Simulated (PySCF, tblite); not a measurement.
# C₆H₅BrF radical: geometry, infrared bands and EPR parameters

Aim: predict the infrared bands and EPR parameters of C₆H₅BrF radical (`FC1=CC=C(Br)C[CH]1`).

The runs use tblite 0.8.0 and PySCF 2.14.0, with density-fitted response routines of our own; the level of theory stands in each step. All values are computed, except where a source is named. Atoms are numbered from 0 throughout.

## 1. Starting geometry

13 atoms, charge 0, multiplicity 2; geometry from: force field or distance geometry start.

Bonds of the start (Å): F0–C1 1.34, C1–C2 1.33, C2–C3 1.45, C3–C4 1.35, C4–Br5 1.87, C4–C6 1.51, C6–C7 1.50, C7–C1 1.44, C2–H8 1.09, C3–H9 1.07, C6–H10 1.10, C6–H11 1.10, C7–H12 1.09.

## 2. Optimising the geometry with GFN2-xTB

The job: settings as JSON, then the geometry in Å.

```
{"job": {"kind": "relax", "xc": "GFN2-xTB", "basis": "xTB"}, "charge": 0, "multiplicity": 2}
F     -2.527600    -0.350300     1.271000
C     -1.356200    -0.111900     0.663300
C     -0.953400     1.133900     0.416600
C      0.303700     1.419100    -0.237100
C      1.123900     0.405400    -0.573200
Br     2.764000     0.715900    -1.413600
C      0.788300    -1.044200    -0.339300
C     -0.535800    -1.247900     0.337900
H     -1.593200     1.970700     0.684000
H      0.557600     2.449200    -0.407300
H      0.774100    -1.589100    -1.291600
H      1.557600    -1.505300     0.296400
H     -0.907200    -2.244900     0.575300
```

Started as:

```
$ OMP_NUM_THREADS=1 python probes_run.py task.json out
```

One launch serves the whole session: the jobs run in the order shown.

What it wrote:

```text
step      E/eV     max force
  0    -656.80755    4.525
  1    -657.04416    1.127
  2    -657.07278    0.398
  3    -657.08057    0.223
  4    -657.08460    0.172
  5    -657.08636    0.141
  6    -657.08778    0.103
  7    -657.08874    0.071
  8    -657.08923    0.045
  9    -657.08949    0.050
 10    -657.08962    0.034
 11    -657.08966    0.019
 12    -657.08969    0.014
 13    -657.08971    0.017
 14    -657.08973    0.016
 15    -657.08975    0.011
 16    -657.08976    0.006
```

The steps of the relaxation:

```tsv
step	energy from step 0 (eV)	largest force (eV/Å)
0	0.0000	4.5251
1	-0.2366	1.1275
2	-0.2652	0.3978
3	-0.2730	0.2226
4	-0.2771	0.1718
5	-0.2788	0.1405
6	-0.2802	0.1028
7	-0.2812	0.0708
8	-0.2817	0.0448
9	-0.2819	0.0501
10	-0.2821	0.0341
11	-0.2821	0.0192
12	-0.2821	0.0140
13	-0.2822	0.0169
14	-0.2822	0.0159
15	-0.2822	0.0110
16	-0.2822	0.0064
```

Distances of close pairs at the start and the end, largest changes first:

```tsv
bond	before (Å)	after (Å)	change (Å)
C1–C7	1.439	1.353	-0.086
C1–C2	1.332	1.405	+0.073
C2–C3	1.445	1.397	-0.048
C4–Br5	1.869	1.895	+0.026
C4–C6	1.506	1.490	-0.017
C3–C4	1.347	1.361	+0.014
C7–H12	1.090	1.078	-0.012
C6–C7	1.501	1.490	-0.011
```

The next job starts from the end point, and lists it.

## 3. Infrared spectrum with GFN2-xTB

The job: settings as JSON, then the geometry in Å.

```
{"job": {"kind": "ir", "xc": "GFN2-xTB", "basis": "xTB"}, "charge": 0, "multiplicity": 2}
F     -2.511233    -0.361614     1.261908
C     -1.320178    -0.153256     0.660959
C     -0.948788     1.177801     0.405310
C      0.278967     1.418301    -0.216097
C      1.094471     0.386217    -0.564997
Br     2.756785     0.724451    -1.408661
C      0.767993    -1.047433    -0.325908
C     -0.553618    -1.220902     0.339664
H     -1.604101     1.983110     0.686816
H      0.579349     2.435115    -0.419264
H      0.782342    -1.600965    -1.278599
H      1.557737    -1.517437     0.281965
H     -0.884115    -2.222900     0.559176
```

What it wrote:

```text
mode    cm-1     km/mol
  1      77.1      5.94
  2     208.9      4.30
  3     219.5      0.34
  4     261.9      2.96
  5     286.5      0.35
  6     377.4      2.04
  7     397.5      1.11
  8     541.5      2.25
  9     552.9      3.80
 10     563.4      0.79
 11     730.5     54.82
 12     760.3      0.11
 13     788.1      7.25
 14     865.8      3.81
 15     913.0      0.03
 16     961.0     39.27
 17     984.8      3.07
 18    1065.9     26.71
 19    1120.3      1.26
 20    1133.2      8.22
 21    1174.9    138.94
 22    1249.0     10.03
 23    1305.5      4.54
 24    1345.7     57.32
 25    1382.4      1.59
 26    1420.5     15.12
 27    1509.7     92.47
 28    1596.3     20.31
 29    2813.2      5.59
 30    2869.6     25.71
 31    3094.8     13.31
 32    3114.4      5.60
 33    3137.3      2.98
```

The strongest bands and the atoms that carry them (share of the mass-weighted mode):

```tsv
cm⁻¹	km/mol	atoms
730	54.8	H8 35 %, H12 33 %
961	39.3	C4 33 %, C7 29 %, C2 23 %
1066	26.7	H12 22 %, H11 13 %, H10 13 %
1175	138.9	C1 37 %, F0 14 %, H12 12 %, H9 10 %
1346	57.3	H9 22 %, C4 19 %, C1 17 %, C6 11 %
1510	92.5	C4 32 %, C3 22 %, C2 12 %, C1 12 %
1596	20.3	C1 35 %, C7 34 %, C3 12 %
2870	25.7	H11 48 %, H10 47 %
```

## 4. EPR parameters: B3LYP/def2-TZVP-core+pcH-1

Same as in step 3 but for these lines:

```diff
@@ -1,2 +1,2 @@
-{"job": {"kind": "ir", "xc": "GFN2-xTB", "basis": "xTB"}, "charge": 0, "multiplicity": 2}
+{"job": {"kind": "epr", "basis": "pcH-1"}, "charge": 0, "multiplicity": 2}
 F     -2.511233    -0.361614     1.261908
```

Level: UKS B3LYP, def2-TZVP-core on Br, pcH-1 on C F H, non-relativistic, mean-field spin-orbit, GIAO.

What it wrote:

```text
UKS, coarse grid
  cycle   1  E = -2905.56574277  |g| = 1.60e+00
  cycle   2  E = -2905.52786167  |g| = 7.52e-01
  cycle   3  E = -2905.57205173  |g| = 4.90e-01
  cycle   4  E = -2905.64822781  |g| = 1.15e-01
  cycle   5  E = -2905.65325102  |g| = 3.88e-02
  cycle   6  E = -2905.65402249  |g| = 1.02e-02
  cycle   7  E = -2905.65411426  |g| = 5.16e-03
  cycle   8  E = -2905.65414811  |g| = 2.76e-03
  cycle   9  E = -2905.65415809  |g| = 1.59e-03
  cycle  10  E = -2905.65415785  |g| = 3.45e-04
UKS, final grid
  cycle   1  E = -2905.65414896  |g| = 4.32e-04
  cycle   2  E = -2905.65414882  |g| = 6.68e-04
  cycle   3  E = -2905.65414906  |g| = 8.32e-05
  cycle   4  E = -2905.65414907  |g| = 4.28e-05
  cycle   5  E = -2905.65414907  |g| = 1.60e-05
E = -2905.65414907 Eh   <S^2> = 0.7852 (exact 0.7500)
g shifts (ppm)      1          2          3
  rmc          -143       -143       -143
  gc             -7         26         25
  oz_so       -2002       6381       9109
  total       -2153       6265       8991
hyperfine (MHz)  atom isotope    a_iso     a_fc   dipolar eigenvalues
    0   19F     -25.43     -25.41    -65.60     24.52     41.08
    1   13C     -41.61     -41.61    -24.46     11.08     13.38
    2   13C      46.88      47.19    -43.25    -40.97     84.22
    3   13C     -36.74     -36.77    -24.35     10.49     13.85
    4   13C      50.65      49.39    -37.31    -34.68     71.99
    5  79Br       2.68       6.14    -56.63    -20.09     76.72
    6   13C     -33.29     -33.37     -1.33     -0.28      1.60
    7   13C      35.24      35.12    -32.86    -30.91     63.77
    8    1H     -35.78     -35.74    -21.05     -0.02     21.07
    9    1H      10.51      10.47     -3.98     -1.14      5.12
   10    1H     151.34     151.31     -3.92     -0.45      4.38
   11    1H     150.89     150.86     -3.92     -0.45      4.38
   12    1H     -26.60     -26.64    -15.43     -1.15     16.57
```

It took 2.9 min on 1 thread of Intel Xeon Platinum 8488C, shared host; peak memory 1.4 GiB.

Principal g values 2.00017, 2.00858, 2.01131; g(iso) = 2.00669, against 2.00232 for a free electron.

Mean a(iso) over the nuclei that a row names, and the largest dipolar term of the row (other rows stand at the frozen geometry):

```tsv
nuclei	isotope	a(iso) (MHz)	a(iso) (G, at g = 2.0023)	largest dipolar term (MHz)
H10, H11	1H	151.1	53.9	4.4
C4	13C	50.7	18.1	72.0
C2	13C	46.9	16.7	84.2
C1	13C	-41.6	-14.8	-24.5
C3	13C	-36.7	-13.1	-24.3
H8	1H	-35.8	-12.8	21.1
C7	13C	35.2	12.6	63.8
C6	13C	-33.3	-11.9	1.6
H12	1H	-26.6	-9.5	16.6
F0	19F	-25.4	-9.1	-65.6
H9	1H	10.5	3.8	5.1
Br5	79Br	2.7	1.0	76.7
```

Mulliken spin populations:

F0 -0.01; C1 -0.18; C2 0.54; C3 -0.21; C4 0.42; Br5 0.02; C6 -0.08; C7 0.41; H8 -0.02; H9 0.01; H10 0.06; H11 0.06; H12 -0.02

In first order the couplings over 0.8 MHz of 1H, 19F, 79Br give 192 distinct lines over 145.8 G, if the averaged nuclei exchange fast; the same motion can average rows kept apart here too.

The fields below are evaluated on a grid from the run's orbitals.

ELF in a plane through or near 11 of the atoms.

Ten even steps from '0' (0.00) to '9' (1.00):
```
0000000000000000000000000000
0000000000000000000000000000
0000000000000000000000000000
0000000000000389820000000000
0000000499500799950044320000
0000002999920799940377651000
0000002899966536601788873000
0000000289638562623622564100
0000001004536658528475265100
0000258734572014117634786200
0000268672933117983278886200
0000258673693781252015653000
0000026730435594274000000000
0000002200798643553000000000
0000000007999610110000000000
0000000007999500000000000000
0000000001576100000000000000
0000000000000000000000000000
0000000000000000000000000000
0000000000000000000000000000
```
The map spans 11.3 Å across and 10.1 Å up, centred on the molecule. Atoms in the plane (x, y in Å): F0 (-2.8, -0.5), C1 (-1.5, -0.2), C2 (-1.1, 1.1), C3 (0.3, 1.4), C4 (1.2, 0.4), Br5 (3.1, 0.9), C6 (0.9, -1.0), C7 (-0.6, -1.3), H8 (-1.8, 1.9), H9 (0.6, 2.5), H12 (-0.9, -2.3).

On the surface of density 0.002 e/bohr³ the electrostatic potential runs from -0.75 V near F0 to 1.09 V near H9.

The spin density lies nearest to C2, C4 about 23 % each; C7 18 %; C1, C3 about 7 % each (beta excess).

## 5. Outcome

```
                                                                  quantity                      value
                                 strongest single infrared mode (GFN2-xTB)      1175 cm⁻¹, 139 km/mol
                                              zero-point energy (GFN2-xTB)              55.5 kcal/mol
                                                            g(iso) (B3LYP)                    2.00669
                                                                      ⟨S²⟩         0.785 (exact 0.75)
                                        largest a(iso) (averaged by class)  1H on H10, H11, 151.1 MHz
potential on the surface of density 0.002 e/bohr³, 1st and 99th percentile         -0.75 V and 1.09 V
```

The optimisation took 16 steps and gained 0.282 eV; among the close pairs (by a distance rule), C1–C7 changed most, from 1.439 to 1.353 Å. No mode is imaginary among the 33: a minimum at this level. The strongest single mode, at 1175 cm⁻¹, is spread over several atoms, C1, F0, H12, H9 among them. Unscaled tight-binding wavenumbers are off by several per cent, some by more. Its intensities can rank the bands wrongly. The largest spin populations lie on C2 (0.54 e), C4 (0.42 e), C7 (0.41 e). The isotropic g lies 4.4 ppt above the free-electron value. The hyperfine terms hold no scalar relativity, which the heavier nuclei need. The conformer search found further structures of the same energy, which may be mirror or relabelled copies of this one.
